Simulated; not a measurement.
# Alloy of SrZrO3 and SrHfO3 (2 of 8 Zr sites exchanged), 40 atoms, part 2 of 2

unnamed code, PAW. Earlier steps stand in the parts before.

## 3. HSE06 single point

File in.yaml:

```yaml
crystal:
  lattice:
    - [8.166349, 0.000000, 0.000000]
    - [0.000000, 8.166349, 0.000000]
    - [0.000000, 0.000000, 8.166349]
  atoms:
    - { symbol: Sr, position: [0.981880, 0.999077, 0.988328] }
    - { symbol: Sr, position: [0.987529, 0.999178, 0.481645] }
    - { symbol: Sr, position: [0.018802, 0.499915, 0.012269] }
    - { symbol: Sr, position: [0.011431, 0.499996, 0.518585] }
    - { symbol: Sr, position: [0.489531, 0.999120, 0.981466] }
    - { symbol: Sr, position: [0.482168, 0.999201, 0.487780] }
    - { symbol: Sr, position: [0.513448, 0.499935, 0.018402] }
    - { symbol: Sr, position: [0.519103, 0.500040, 0.511713] }
    - { symbol: Zr, position: [0.250486, 0.249562, 0.250027] }
    - { symbol: Zr, position: [0.250490, 0.249561, 0.750025] }
    - { symbol: Zr, position: [0.250488, 0.749559, 0.250021] }
    - { symbol: Zr, position: [0.250492, 0.749558, 0.750021] }
    - { symbol: Zr, position: [0.750490, 0.249559, 0.250021] }
    - { symbol: Zr, position: [0.750491, 0.249558, 0.750024] }
    - { symbol: Hf, position: [0.750488, 0.749559, 0.250021] }
    - { symbol: Hf, position: [0.750490, 0.749560, 0.750020] }
    - { symbol: O, position: [0.286012, 0.291898, 0.000184] }
    - { symbol: O, position: [0.214964, 0.207219, 0.499862] }
    - { symbol: O, position: [0.285785, 0.707367, 0.000155] }
    - { symbol: O, position: [0.215192, 0.791748, 0.499889] }
    - { symbol: O, position: [0.714387, 0.210219, 0.999861] }
    - { symbol: O, position: [0.786584, 0.288888, 0.500182] }
    - { symbol: O, position: [0.715369, 0.787828, 0.999882] }
    - { symbol: O, position: [0.785609, 0.711283, 0.500158] }
    - { symbol: O, position: [0.000259, 0.208586, 0.214086] }
    - { symbol: O, position: [0.000585, 0.290311, 0.785709] }
    - { symbol: O, position: [0.999465, 0.789750, 0.214820] }
    - { symbol: O, position: [0.999743, 0.709327, 0.785230] }
    - { symbol: O, position: [0.500712, 0.290518, 0.285963] }
    - { symbol: O, position: [0.500394, 0.208810, 0.714330] }
    - { symbol: O, position: [0.501509, 0.709358, 0.285220] }
    - { symbol: O, position: [0.501242, 0.789787, 0.714814] }
    - { symbol: O, position: [0.298694, 0.999452, 0.220053] }
    - { symbol: O, position: [0.222305, 0.999438, 0.799559] }
    - { symbol: O, position: [0.202269, 0.499659, 0.279989] }
    - { symbol: O, position: [0.278683, 0.499677, 0.700479] }
    - { symbol: O, position: [0.721480, 0.998626, 0.295832] }
    - { symbol: O, position: [0.797652, 0.998610, 0.722821] }
    - { symbol: O, position: [0.779492, 0.500479, 0.204208] }
    - { symbol: O, position: [0.703329, 0.500502, 0.777223] }
kpoints:
  mp_grid: { grid: [1, 1, 1] }
hamiltonian:
  xc: hse06
scf:
  occupations: { method: fermi_dirac, width: 0.01 }
output:
  forces: true
  eigenvalues: true
  populations: true
  eigenstates: { kpoints: [[0, 0, 0]], e_range: [-6.0, 6.0], localisation: true }
```

Run with:

```sh
dft run in.yaml --threads 2 --pin off --max-ram 30400MiB --runs-dir r --events-out ev --progress --plain --backend cuda --devices 0, --max-vram 18GiB
```

The program printed:

```text
Pseudopotentials: kind: paw
Functional definition: HSE06
  parameter a = 0.25
  parameter omega = 0.11/bohr
  exchange = pbe_x - a*pbe_x_sr(omega) + a*exact_x_sr(omega)
  correlation = pbe_c
Crystal: 40 atoms, lattice volume = 544.608 Å³
Basis set: ecut = 420 eV, 10779 PW (Γ), exchange–correlation on 120×120×120 points (8 copies of the dense FFT grid, shifted against one another)
Bands: 214, of which v1, the nominal top of the filled ones, is band 174 counted from 1 (173 counted from 0)
Symmetry: 2 space group operations
Space group: P-1 (ITA 2), of the structure as read, at distance tolerance 8.2e-5 Å
k-points: 1
Non-local potential: Sr, projectors of the file, l = 0: 3, l = 1: 2, l = 2: 2
Non-local potential: Zr, projectors of the file, l = 0: 3, l = 1: 2, l = 2: 2, l = 3: 2
Non-local potential: Hf, projectors of the file, l = 0: 3, l = 1: 2, l = 2: 2, l = 3: 3
Non-local potential: O, projectors of the file, l = 0: 2, l = 1: 2, l = 2: 1
PAW form: soft (Blöchl's): semilocal exchange-correlation on the pseudo side does not see the compensation charge
PAW frozen core: Sr, regenerated for the run's functional, and the local potential with it (the file was generated under x = pbe(κ = 0.804, μ = 0.2195149727645171), c = pbe(β = 0.06672455060314922))
PAW frozen core: Zr, regenerated for the run's functional, and the local potential with it (the file was generated under x = pbe(κ = 0.804, μ = 0.2195149727645171), c = pbe(β = 0.06672455060314922))
PAW frozen core: Hf, regenerated for the run's functional, and the local potential with it (the file was generated under x = pbe(κ = 0.804, μ = 0.2195149727645171), c = pbe(β = 0.06672455060314922))
PAW frozen core: O, regenerated for the run's functional, and the local potential with it (the file was generated under x = pbe(κ = 0.804, μ = 0.2195149727645171), c = pbe(β = 0.06672455060314922))
PAW one-centre angular grid: Sr, 110 points (default); XC on 64 Gauss nodes
PAW one-centre angular grid: Zr, 590 points (default); XC on 64 Gauss nodes
PAW one-centre angular grid: Hf, 590 points (default); XC on 64 Gauss nodes
PAW one-centre angular grid: O, 110 points (default); XC on 96 Gauss nodes
Initial density: superposition of atomic densities (neutral atoms: chi_scale 0, normalization atom), corrected by the library's trained network
Initial wavefunctions: pseudopotential atomic-orbital guess
Functional: x = pbe(κ = 0.804, μ = 0.2195149727645171), c = pbe(β = 0.06672455060314922), warm-up for x = pbe(κ = 0.804, μ = 0.2195149727645171) + 0.25 (exact − pbe) at short range (hse, ω = 0.20786987370883472 Å⁻¹), c = pbe(β = 0.06672455060314922); HSE06 as pw.x's `hse` composes it (authors' and Libxc's form: `xc: wpbeh`)
SCF iter   1: F=—  HF=-98586.520583 eV  |F-HF|=—  |Δ(HF+E_count)|=         —  Δρ=7.42e-3  dr2=2.87e-1  ethr=1.77e-3  ⟨swp⟩=20.0  Hψ=978  notcnv=1
preconditioner: auto → none  [insulator: Δε(μ)=3.899 eV  Ē_g=15.709 eV  σ=0.010 eV  W_gap=1.00  n_scr=146 (ndim 8)  ℏωp=27.7 eV  f_vac=0.000  D(μ)=0.00/eV (n_scr^D=0)]
iter 2 solved again at ethr=5.50e-6 eV; its pass at ethr=8.26e-5 eV (dr2=1.91e-2 eV) is discarded
SCF iter   2: F=—  HF=-98586.461369 eV  |F-HF|=—  |Δ(HF+E_count)|=   5.92e-2  Δρ=2.58e-3  dr2=1.92e-2  ethr=5.50e-6  ⟨swp⟩=6.0  Hψ=1087  notcnv=0  defer=2
SCF iter   3: F=—  HF=-98586.457107 eV  |F-HF|=—  |Δ(HF+E_count)|=   4.26e-3  Δρ=8.31e-4  dr2=1.57e-3  ethr=5.50e-6  ⟨swp⟩=7.0  Hψ=603  notcnv=0
SCF iter   4: F=-98586.457056 eV  HF=-98586.457038 eV  |F-HF|=1.81e-5  |Δ(HF+E_count)|=   6.87e-5  Δρ=2.16e-4  dr2=7.45e-5  ethr=4.52e-7  ⟨swp⟩=3.0  Hψ=454  notcnv=0
SCF 1 stopped early in 4 iterations: F = -98586.457056 eV  dr2 = 7.45e-5
Initial density: handed on by an earlier stage of this run
Initial wavefunctions: those handed on with the density
Functional: x = pbe(κ = 0.804, μ = 0.2195149727645171) + 0.25 (exact − pbe) at short range (hse, ω = 0.20786987370883472 Å⁻¹), c = pbe(β = 0.06672455060314922); HSE06 as pw.x's `hse` composes it (authors' and Libxc's form: `xc: wpbeh`)
Exchange kernel: α = 0.2500, screened, ω = 0.2079 Å⁻¹, Wigner–Seitz truncation, v(0) = 791.5826 eV·Å³, q-mesh 1×1×1, nearest image of the exchange supercell L = 8.17 Å, pair-density grid 54×54×54, without the augmentation charges, whose exchange is taken in its separable form (the finest that the files' search goes to), smooth part of the exact exchange by density-matrix convolution of real orbita [...]
Frozen-core exchange: fock
SCF iter   1: F=—  HF=-98619.592690 eV  |F-HF|=—  |Δ(HF+E_count)|=         —  Δρ=1.01e-2  dr2=8.45e-1  ethr=2.14e-7  ⟨swp⟩=11.0  Hψ=1248  notcnv=0
preconditioner: auto → none  [insulator: Δε(μ)=5.589 eV  Ē_g=18.273 eV  σ=0.010 eV  W_gap=1.00  n_scr=146 (ndim 8)  ℏωp=27.7 eV  f_vac=0.000  D(μ)=0.00/eV (n_scr^D=0)]
SCF iter   2: F=—  HF=-98619.273807 eV  |F-HF|=—  |Δ(HF+E_count)|=   3.19e-1  Δρ=7.82e-3  dr2=2.35e-1  ethr=2.14e-7  ⟨swp⟩=7.0  Hψ=1141  notcnv=0
SCF iter   3: F=—  HF=-98619.224664 eV  |F-HF|=—  |Δ(HF+E_count)|=   4.91e-2  Δρ=2.08e-3  dr2=3.59e-2  ethr=2.14e-7  ⟨swp⟩=6.0  Hψ=941  notcnv=0
SCF iter   4: F=—  HF=-98619.380951 eV  |F-HF|=—  |Δ(HF+E_count)|=   1.56e-1  Δρ=1.74e-3  dr2=1.98e-2  ethr=2.14e-7  ⟨swp⟩=5.0  Hψ=944  notcnv=0
SCF iter   5: F=—  HF=-98619.373652 eV  |F-HF|=—  |Δ(HF+E_count)|=   7.30e-3  Δρ=5.20e-4  dr2=1.68e-3  ethr=2.14e-7  ⟨swp⟩=5.0  Hψ=757  notcnv=0
SCF iter   6: F=—  HF=-98619.373135 eV  |F-HF|=—  |Δ(HF+E_count)|=   5.17e-4  Δρ=1.41e-4  dr2=2.41e-4  ethr=2.14e-7  ⟨swp⟩=4.0  Hψ=494  notcnv=0
SCF iter   7: F=-98619.374784 eV  HF=-98619.374823 eV  |F-HF|=3.88e-5  |Δ(HF+E_count)|=   1.69e-3  Δρ=1.23e-4  dr2=6.30e-5  ethr=3.13e-8  ⟨swp⟩=5.0  Hψ=722  notcnv=0
SCF 2 stopped early in 7 iterations: F = -98619.374784 eV  dr2 = 6.30e-5
  Residual-converged pass: ⟨swp⟩=4.0  Hψ=629  notcnv=0  max |occ|·‖R‖ = 5.3e-6 eV (tolerance 6.7e-6 eV)  dr2=6.31e-5  dr2_onsite=7.12e-6  max |Δocc| = 0.0e0
hybrid outer 1: dexx = +1.738e-1 eV, tail = 1.15e-3 eV
SCF iter   1: F=—  HF=-98619.372316 eV  |F-HF|=—  |Δ(HF+E_count)|=         —  Δρ=4.97e-5  dr2=7.86e-6  ethr=1.66e-6  ⟨swp⟩=5.0  Hψ=463  notcnv=0
preconditioner: auto → none  [insulator: Δε(μ)=5.299 eV  Ē_g=18.147 eV  σ=0.010 eV  W_gap=1.00  n_scr=146 (ndim 8)  ℏωp=27.7 eV  f_vac=0.000  D(μ)=0.00/eV (n_scr^D=0)]
SCF iter   2: F=—  HF=-98619.372329 eV  |F-HF|=—  |Δ(HF+E_count)|=   1.31e-5  Δρ=3.03e-5  dr2=2.89e-6  ethr=1.93e-9  ⟨swp⟩=5.0  Hψ=665  notcnv=0
SCF iter   3: F=—  HF=-98619.372329 eV  |F-HF|=—  |Δ(HF+E_count)|=   3.08e-7  Δρ=1.22e-5  dr2=2.51e-7  ethr=7.64e-10  ⟨swp⟩=4.0  Hψ=461  notcnv=0
SCF iter   4: F=—  HF=-98619.372329 eV  |F-HF|=—  |Δ(HF+E_count)|=   6.17e-7  Δρ=4.85e-6  dr2=1.11e-7  ethr=6.34e-11  ⟨swp⟩=6.0  Hψ=645  notcnv=0
SCF iter   5: F=—  HF=-98619.372329 eV  |F-HF|=—  |Δ(HF+E_count)|=   1.42e-8  Δρ=1.97e-6  dr2=2.74e-8  ethr=3.15e-11  ⟨swp⟩=4.0  Hψ=503  notcnv=0
SCF iter   6: F=-98619.372329 eV  HF=-98619.372329 eV  |F-HF|=6.26e-10  |Δ(HF+E_count)|=   8.57e-9  Δρ=3.20e-7  dr2=1.13e-9  ethr=7.54e-12  ⟨swp⟩=4.0  Hψ=463  notcnv=0
SCF 3 converged in 6 iterations: F = -98619.372329 eV  dr2 = 1.13e-9
  Residual-converged pass: ⟨swp⟩=3.0  Hψ=424  notcnv=0  max |occ|·‖R‖ = 1.7e-6 eV (tolerance 2.0e-6 eV)  dr2=1.07e-9  dr2_onsite=1.52e-10  max |Δocc| = 0.0e0
[... from here the SCF cycle lines were not kept, up to the last twenty ...]
hybrid outer 2: dexx = +8.677e-6 eV, tail = 2.27e-7 eV, Δε = 8.99e-3 eV (about 2.58e-4 eV left of the loop's levels), ΔF = 8.20e-3 eV/Å (tail 1.11e-3)
SCF iter   1: F=—  HF=-98619.372328 eV  |F-HF|=—  |Δ(HF+E_count)|=         —  Δρ=1.22e-6  dr2=7.00e-9  ethr=3.26e-10  ⟨swp⟩=10.0  Hψ=569  notcnv=0
SCF iter   2: F=-98619.372328 eV  HF=-98619.372328 eV  |F-HF|=2.76e-10  |Δ(HF+E_count)|=   2.98e-9  Δρ=5.46e-7  dr2=8.38e-10  ethr=5.15e-12 (applied; sched 1.87e-12)  ⟨swp⟩=4.0  Hψ=430  notcnv=0
SCF 4 converged in 2 iterations: F = -98619.372328 eV  dr2 = 8.38e-10
  Residual-converged pass: ⟨swp⟩=3.0  Hψ=384  notcnv=0  max |occ|·‖R‖ = 3.1e-6 eV (tolerance 3.1e-6 eV)  dr2=8.41e-10  dr2_onsite=1.16e-10  max |Δocc| = 0.0e0
hybrid outer 3: dexx = +2.862e-9 eV, tail = 2.15e-9 eV, Δε = 7.80e-5 eV (about 1.34e-5 eV left of the loop's levels), ΔF = 2.05e-4 eV/Å (tail 1.41e-4)
NSCF: frozen V_eff on 1 k-points
hybrid SCF converged: 3 outer / 15 inner (+4 warm-up), last move |dexx| = 2.86e-9 eV, tail = 2.15e-9 eV
Stability not checked: this state was not tested for a lower state beside it, because the functional holds exact exchange (a hybrid, or Hartree-Fock), whose exchange loop this test does not read (fock_operator; see scf.lower_state_search)
Free energy (F): -98619.372328 eV
Harris-Foulkes:  -98619.372328 eV  (|F-HF|=2.76e-10)
Internal energy: -98619.372328 eV  (E = F + TS)
E sigma→0 (E₀):  -98619.372328 eV
Fermi energy:    11.189315 eV
--- Per-component energies (eV) ---
  E_band       = -1870.829558
  E_kinetic    = 9080.544565
  E_local      = -31030.681946  (includes V_loc(G=0)·N_el)
  E_nonlocal   = 662.119369
  E_hartree    = 12087.179647
  E_xc         = -3805.530286
  E_vxc        = -4196.545725  (∫ρ·V_xc dr)
  E_exx        = -1079.530792  (= α·E_x^exact, valence–valence)
  E_paw        = -56806.089508  (= ΣΔE_a)
  E_vpaw       = 1598.376412  (= ΣTr[D̂ρ^β])
  E_aug_tail   = 0.059417  (compensation charges beyond the density's cutoff)
  E_ewald      = -27723.766287
  E_core_change = -3.676510  (= ΣΔE_core)
  E_smearing   = -0.000000  (= −TS)
  E_closure    = 0.000001  (closes the sum)
  Σ components = -98619.372328   (vs F -98619.372328, Δ=0.00e0)
--- Forces (eV/Å), atoms counted from 1 ---
  atom   1  Sr    -0.00492990    -0.00717646     0.01869433
  atom   2  Sr     0.01689336    -0.00465714    -0.00159817
  atom   3  Sr     0.00089308     0.00643642    -0.01981455
  atom   4  Sr    -0.02104347     0.00940324     0.00434969
  atom   5  Sr     0.02104347    -0.00940324    -0.00434969
  atom   6  Sr    -0.00089308    -0.00643642     0.01981455
  atom   7  Sr    -0.01689336     0.00465714     0.00159817
  atom   8  Sr     0.00492990     0.00717646    -0.01869433
  atom   9  Zr     0.00000000     0.00000000     0.00000000
  atom  10  Zr     0.00000000     0.00000000     0.00000000
  atom  11  Zr     0.00000000     0.00000000     0.00000000
  atom  12  Zr     0.00000000     0.00000000     0.00000000
  atom  13  Zr     0.00000000     0.00000000     0.00000000
  atom  14  Zr     0.00000000     0.00000000     0.00000000
  atom  15  Hf     0.00000000     0.00000000     0.00000000
  atom  16  Hf     0.00000000     0.00000000     0.00000000
  atom  17  O      0.05807424     0.04703576    -0.02087529
  atom  18  O     -0.05807424    -0.04703576     0.02087529
  atom  19  O      0.03458654    -0.04544961    -0.01993688
  atom  20  O     -0.03458654     0.04544961     0.01993688
  atom  21  O     -0.05826546    -0.04636083     0.02244146
  atom  22  O      0.05826546     0.04636083    -0.02244146
  atom  23  O     -0.06741019     0.08432034     0.01727963
  atom  24  O      0.06741019    -0.08432034    -0.01727963
  atom  25  O      0.02161807    -0.04674182    -0.05725099
  atom  26  O     -0.02205918     0.04686317     0.05880005
  atom  27  O      0.12733043     0.06671323    -0.05285306
  atom  28  O      0.09037998    -0.06628008     0.05099947
  atom  29  O     -0.02161807     0.04674182     0.05725099
  atom  30  O      0.02205918    -0.04686317    -0.05880005
  atom  31  O     -0.12733043    -0.06671323     0.05285306
  atom  32  O     -0.09037998     0.06628008    -0.05099947
  atom  33  O      0.05470181     0.00240070    -0.05869547
  atom  34  O     -0.05733578     0.00365725     0.05592306
  atom  35  O     -0.05470181    -0.00240070     0.05869547
  atom  36  O      0.05733578    -0.00365725    -0.05592306
  atom  37  O     -0.07272417     0.10959526     0.07987680
  atom  38  O      0.08198091     0.11109733    -0.07086662
  atom  39  O      0.07272417    -0.10959526    -0.07987680
  atom  40  O     -0.08198091    -0.11109733     0.07086662
  max |Σ_I F_I| component: 4.16e-17 eV/Å
--- Band table (eV) ---
  k-point 0: bands = ["-53.9222", "-53.9204", "-41.2840", "-41.2782", "-41.2781", "-41.2722", "-41.2634", "-41.2576", "-25.4137", "-25.4057", "-25.4016", "-25.3984", "-25.3887", "-25.3852", "-25.3809", "-25.3715", "-21.4974", "-21.4339", "-21.4225", "-21.4123", "-21.4047", "-21.3227", "-18.3769", "-18.3722", "-18.3677", "-18.3573", "-18.3504", "-18.3473", "-18.3312", "-18.1995", "-18.1924", "-18.1860", "-18.1783", "-18.0484", "-18.0458", "-18.0406", "-18.0321", "-18.0290", "-18.0168", "-18.0133", "-9.7469", "-9.7070", "-9.6426", "-9.4014", "-9.2234", "-9.2018", "-9.1177", "-9.1131", "-9.0401", "-9.0159", "-8.9388", "-8.9388", "-8.5312", "-8.4777", "-8.4508", "-8.3807", "-8.3261", "-8.2959", "-8.0713", "-8.0594", "-7.9607", "-7.9467", "-7.9230", "-7.8769", "-6.3066", "-6.2674", "-6.2542", "-6.2541", "-6.1897", "-6.1896", "-6.1651", "-6.1525", "-6.1524", "-6.1479", "-6.1477", "-6.0653", "-6.0469", "-6.0452", "-6.0247", "-5.8576", "-5.8565", "-5.7985", "-5.7401", "-5.7393", "-5.7308", "-5.6599", "-5.6595", "-5.5922", "-3.7529", "-3.7194", "-3.7181", "-3.7168", "-3.7163", "-3.7158", "-3.7121", "-3.7100", "-3.7080", "-3.6882", "-3.6872", "-3.6811", "-3.6801", "-3.6251", "4.2812", "4.4253", "4.5569", "4.5691", "4.5719", "4.6052", "4.6295", "4.6389", "4.6598", "4.6701", "4.6775", "4.7142", "4.7421", "4.7774", "4.9573", "5.3557", "5.4046", "5.4572", "6.4388", "6.4398", "6.4568", "6.4569", "6.4782", "6.4928", "6.4950", "6.5061", "6.5300", "6.6371", "6.6922", "6.6992", "6.7406", "6.7748", "6.7840", "6.8086", "6.8443", "6.8900", "6.9322", "6.9379", "6.9384", "6.9409", "6.9414", "6.9513", "6.9870", "6.9879", "7.0564", "7.4258", "7.4374", "7.4498", "7.4755", "7.6549", "7.6577", "7.7287", "7.7487", "7.7555", "7.7618", "7.8339", "7.8741", "8.1810", "8.2214", "8.2238", "8.2324", "8.2492", "8.2546", "8.2761", "8.3032", "8.3361", "8.4012", "8.4081", "8.4493", "8.5027", "8.5362", "8.5364", "13.8352", "13.9636", "13.9872", "14.2321", "14.2587", "14.4126", "15.4754", "15.5417", "15.6285", "15.6381", "15.7105", "15.7577", "15.8954", "16.0634", "16.1379", "16.2395", "16.3423", "16.3782", "16.4406", "16.7543", "16.8790", "16.9792", "17.0168", "17.1385", "17.1952", "17.2149", "17.2366", "17.3328", "17.4394", "17.5396", "17.5418", "17.6995", "17.7080", "17.9559", "17.9983", "18.0768", "18.1889", "18.1933", "18.2489", "18.2506"]
--- Löwdin populations: 40 sites ---
  site symbol       q [e]
     0     Sr      8.2275
     1     Sr      8.2278
     2     Sr      8.2282
     3     Sr      8.2280
     4     Sr      8.2280
     5     Sr      8.2282
     6     Sr      8.2278
     7     Sr      8.2275
     8     Zr     10.5057
     9     Zr     10.5054
    10     Zr     10.5017
    11     Zr     10.5013
    12     Zr     10.5043
    13     Zr     10.5041
    14     Hf     24.5797
    15     Hf     24.5793
    16      O      6.9690
    17      O      6.9690
    18      O      6.9688
    19      O      6.9688
    20      O      6.9674
    21      O      6.9674
    22      O      6.9601
    23      O      6.9601
    24      O      6.9685
    25      O      6.9678
    26      O      6.9646
    27      O      6.9643
    28      O      6.9685
    29      O      6.9678
    30      O      6.9646
    31      O      6.9643
    32      O      6.9730
    33      O      6.9738
    34      O      6.9730
    35      O      6.9738
    36      O      6.9674
    37      O      6.9682
    38      O      6.9674
    39      O      6.9682
  spilling = 0.007959 (of n_electrons = 348.000000)
```

Wall time 25 s (1 × NVIDIA H100 80GB HBM3 with 2 threads of AMD EPYC 7R13, shared host); peak host memory 2 GiB.

At the Γ point alone the filled levels end at 8.536 eV and the empty ones begin at 13.835 eV, a spacing of 5.30 eV.

Frontier states and how far they spread:

```tsv
level (eV)	spin	filling	atoms sharing it	main element	its share	largest atom
-0.14	both	2.00	23.5	O	0.95	–
-0.13	both	2.00	17.9	O	0.95	–
-0.09	both	2.00	22.8	O	0.95	–
-0.03	both	2.00	22.4	O	0.96	–
0.00	both	2.00	18.5	O	0.96	–
0.00	both	2.00	18.5	O	0.96	–
5.30	both	0.00	15.6	Zr	0.58	Zr10 (0.12)
5.43	both	0.00	16.2	Zr	0.56	Zr10 (0.11)
```

The largest force by HSE06 is 0.16 eV/Å, on O38: the geometry is not this level's minimum.

## 4. What came out

What follows sums up all 2 parts. Changes of volume or cell count from the first structure of part 1.

```
             level        time   k points  top filled to lowest empty (eV)
PBEsol, relaxation  29 s (GPU)  (¼, ¼, ¼)                             4.41
             HSE06  25 s (GPU)          Γ                             5.30
```

```
     quantity                                                                      value
   relaxation                                          12 recorded steps, 2.49 eV gained
largest shift                                                               0.49 Å (O19)
 relaxed cell  a = 8.166 Å, b = 8.166 Å, c = 8.166 Å, α = 90.00°, β = 90.00°, γ = 90.00°
   mean bonds                                       Hf–O 2.083, O–Sr 2.691, O–Zr 2.092 Å
```

**In words.** Relaxation gains 2.49 eV, with shifts up to 0.49 Å (O19), while the volume changes by -3.0 %. The mean lengths of the listed bonds run from Hf–O 2.08 Å to O–Sr 2.69 Å. Rows on different k points differ by sampling as well as by level. With one k point the spacing samples only the states that fold onto it, so it can exceed the gap over the zone.
